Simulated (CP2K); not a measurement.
**AM1 run of CH2FNOSi (SMILES O=C=N[SiH2]F)**

Aim: the energy change on altering one bond length of CH2FNOSi at AM1, from 2 runs. 

The results are computed with CP2K 2026.2.

2 further runs of the same task are left out: 1 that didn't finish, 1 set aside as unsound or not needed. Runs told in other sessions of the task aren't counted.

## Step 1: Starting point

CH2FNOSi: 7 atoms, total charge 0, spin state singlet. SMILES: `O=C=N[SiH2]F`. The shape is that of a PBE0-D4/def2-TZVP optimisation. This is one conformer, not always the lowest.

Bond lengths: O1–C2 1.162 Å, C2–N3 1.195 Å, N3–Si4 1.694 Å, Si4–F5 1.591 Å, Si4–H6 1.475 Å, Si4–H7 1.475 Å. Angles: O1–C2–N3 178.4°, C2–N3–Si4 166.0°, N3–Si4–F5 109.2°, N3–Si4–H6 109.0°, N3–Si4–H7 109.0°, F5–Si4–H6 108.2°, F5–Si4–H7 108.2°, H6–Si4–H7 113.2°.

## Step 2: A single-point energy at AM1

Input file gas.inp:

```
&GLOBAL
    PROJECT_NAME gas
    RUN_TYPE ENERGY
    PRINT_LEVEL MEDIUM
&END GLOBAL
&FORCE_EVAL
    METHOD QS
    &DFT
        CHARGE 0
        MULTIPLICITY 1
        # Quickstep
        &QS
            METHOD AM1
            EPS_DEFAULT 1.0E-10
            &SE
                &COULOMB
                    CUTOFF [angstrom] 50
                    RC_RANGE [angstrom] 0
                &END COULOMB
                &EXCHANGE
                    CUTOFF [angstrom] 50
                    RC_RANGE [angstrom] 0
                &END EXCHANGE
            &END SE
        &END QS
        # isolated system
        &POISSON
            PERIODIC NONE
            POISSON_SOLVER ANALYTIC
        &END POISSON
        # self-consistent field
        &SCF
            SCF_GUESS ATOMIC
            EPS_SCF 1.0E-06
            MAX_SCF 80
            ADDED_MOS 8
            &DIAGONALIZATION
                ALGORITHM STANDARD
            &END DIAGONALIZATION
            &MIXING
                METHOD DIRECT_P_MIXING
                ALPHA 0.4
            &END MIXING
        &END SCF
        &PRINT
            &MOMENTS
                PERIODIC F
                REFERENCE COM
                MAX_MOMENT 1
            &END MOMENTS
            &MO ON
                ENERGIES T
                OCCUPATION_NUMBERS T
                NDIGITS 6
                &EACH
                    QS_SCF 0
                &END EACH
                ADD_LAST NUMERIC
            &END MO
            &HIRSHFELD OFF
            &END HIRSHFELD
        &END PRINT
    &END DFT
    &SUBSYS
        &CELL
            ABC [angstrom] 14.2 16.6 14.5
            PERIODIC NONE
        &END CELL
        &COORD
            O      5.983450     6.010500     6.551100
            C      6.250350     7.101600     6.847000
            N      6.538250     8.212300     7.179200
            Si     6.769350     9.886800     7.292000
            F      6.137050    10.589500     6.012100
            H      6.066950    10.388800     8.487900
            H      8.216550    10.172100     7.306800
        &END COORD
    &END SUBSYS
&END FORCE_EVAL
```

Command:

```console
$ OMP_NUM_THREADS=1 cp2k.psmp gas.inp > gas.out
```

Log:

```text
CP2K| version string:                                       CP2K version 2026.2
[...]
 GLOBAL| Method name                                                        CP2K
[...]
 GLOBAL| Run type                                                         ENERGY
[...]
                             - Atoms:                                          7
[...]
                             - Spherical basis functions:                     22
[...]
 Number of electrons:                                                         28
[...]
     1 P_Mix/Diag. 0.40E+00    0.0     0.77546731       -40.0337070128 -4.00E+01
[...]
    17 DIIS/Diag.  0.15E-06    0.0     0.00000032       -46.0822343344 -4.57E-12
  *** SCF run converged in    17 steps ***
  Core-core repulsion energy [eV]:                           1776.41876470446982
  Core Hamiltonian energy [eV]:                             -2074.79322665481095
  Two-electron integral energy [eV]:                        -1911.17381098206602
  Electronic energy [eV]:                                   -3030.38013214584407
  Total energy [eV]:                                        -1253.96136744137402
  Atomic reference energy [eV]:                              1248.33968856735328
  Heat of formation [kcal/mol]:                              -129.63900484120671
[...]
 SE_DIPOLE| Moment [Debye]         -0.71286773      -1.25434255      -1.06656464
 SE_DIPOLE| Derivative [a.u.]       0.00000000       0.00000000       0.00000000
 ENERGY| Total FORCE_EVAL ( QS ) energy [hartree]            -46.082234334408732
[...]
```

Run time: 0.28 s. Hardware: 1 thread of Arm Neoverse V1, shared host.

## Step 3: The distorted shape

Input file molecule.inp:

```
&FORCE_EVAL
  METHOD QUICKSTEP
  &DFT
    ! Quickstep
    &QS
      METHOD AM1
      EPS_DEFAULT 1.0E-10
      &SE
        &COULOMB
          CUTOFF [angstrom] 50
          RC_RANGE [angstrom] 0
        &END
        &EXCHANGE
          CUTOFF [angstrom] 50
          RC_RANGE [angstrom] 0
        &END
      &END
    &END
    ! isolated system
    &POISSON
      PERIODIC NONE
      POISSON_SOLVER ANALYTIC
    &END
    &SCF
      SCF_GUESS ATOMIC
      EPS_SCF 1.0E-06
      MAX_SCF 80
      ADDED_MOS 8
      &DIAGONALIZATION
        ALGORITHM STANDARD
      &END
      &MIXING
        METHOD DIRECT_P_MIXING
        ALPHA 0.4
      &END
    &END
    ! extra output
    &PRINT
      &MOMENTS
        PERIODIC F
        REFERENCE COM
        MAX_MOMENT 1
      &END
      &MO ON
        ENERGIES T
        OCCUPATION_NUMBERS T
        NDIGITS 6
        &EACH
          QS_SCF 0
        &END
        ADD_LAST NUMERIC
      &END
      &HIRSHFELD OFF
      &END
    &END
  &END
  ! structure
  &SUBSYS
    ! box in angstrom
    &CELL
      ABC 14.4 17.1 14.5
      PERIODIC NONE
    &END
    &COORD
      O      6.016724     5.987718     6.403146
      C      6.417076     7.624382     6.847000
      N      6.704976     8.735082     7.179200
      Si     6.936076    10.409582     7.292000
      F      6.303776    11.112282     6.012100
      H      6.233677    10.911582     8.487900
      H      8.383277    10.694882     7.306800
    &END
  &END
&END

&GLOBAL
  PROJECT molecule
  RUN_TYPE ENERGY
  PRINT_LEVEL MEDIUM
&END
```

Command:

```console
$ OMP_NUM_THREADS=1 cp2k.psmp -i molecule.inp > molecule.out 2>&1
```

Log:

```text
CP2K| version string:                                       CP2K version 2026.2
[...]
 GLOBAL| Method name                                                        CP2K
[...]
 GLOBAL| Run type                                                         ENERGY
[...]
                             - Atoms:                                          7
[...]
                             - Spherical basis functions:                     22
[...]
 Number of electrons:                                                         28
[...]
     1 P_Mix/Diag. 0.40E+00    0.0     0.78631398       -40.4954678488 -4.05E+01
[...]
    20 DIIS/Diag.  0.19E-06    0.0     0.00000097       -45.8910275329 -1.88E-12
  *** SCF run converged in    20 steps ***
  Core-core repulsion energy [eV]:                           1656.66118564183398
  Core Hamiltonian energy [eV]:                             -2061.75674134408700
  Two-electron integral energy [eV]:                        -1687.32562013628785
  Electronic energy [eV]:                                   -2905.41955141223070
  Total energy [eV]:                                        -1248.75836577039695
  Atomic reference energy [eV]:                              1248.33968856735328
  Heat of formation [kcal/mol]:                                -9.65492643187113
[...]
 SE_DIPOLE| Moment [Debye]         -1.55262791      -4.66763653      -1.99882982
 SE_DIPOLE| Derivative [a.u.]       0.00000000       0.00000000       0.00000000
 ENERGY| Total FORCE_EVAL ( QS ) energy [hartree]            -45.891027532931652
[...]
```

Run time: 0.28 s. Hardware: 1 thread of Arm Neoverse V1, shared host.

## Step 4: Summary of results

Level: AM1.

| quantity | value |
| --- | --- |
| first shape: total energy | -46.08223 Eh |
| first shape: dipole moment | 1.79 D |
| first shape: HOMO energy | -10.89 eV |
| first shape: LUMO energy | 0.63 eV |
| first shape: HOMO–LUMO gap | 11.52 eV |
| first shape: heat of formation | -129.6 kcal/mol |
| distorted shape: total energy | -45.89103 Eh |
| distorted shape: dipole moment | 5.31 D |
| distorted shape: HOMO energy | -10.50 eV |
| distorted shape: LUMO energy | -0.58 eV |
| distorted shape: HOMO–LUMO gap | 9.92 eV |
| distorted shape: heat of formation | -9.7 kcal/mol |
| energy change with the O1–C2 bond stretched from 1.162 to 1.742 Å | 5.203 eV |

With the O1–C2 bond stretched from 1.162 to 1.742 Å the energy rises by 5.20 eV (502 kJ/mol). The first shape isn't relaxed at this level, so the change isn't measured from a minimum. A restricted reference can't describe the breaking bond well at this length.
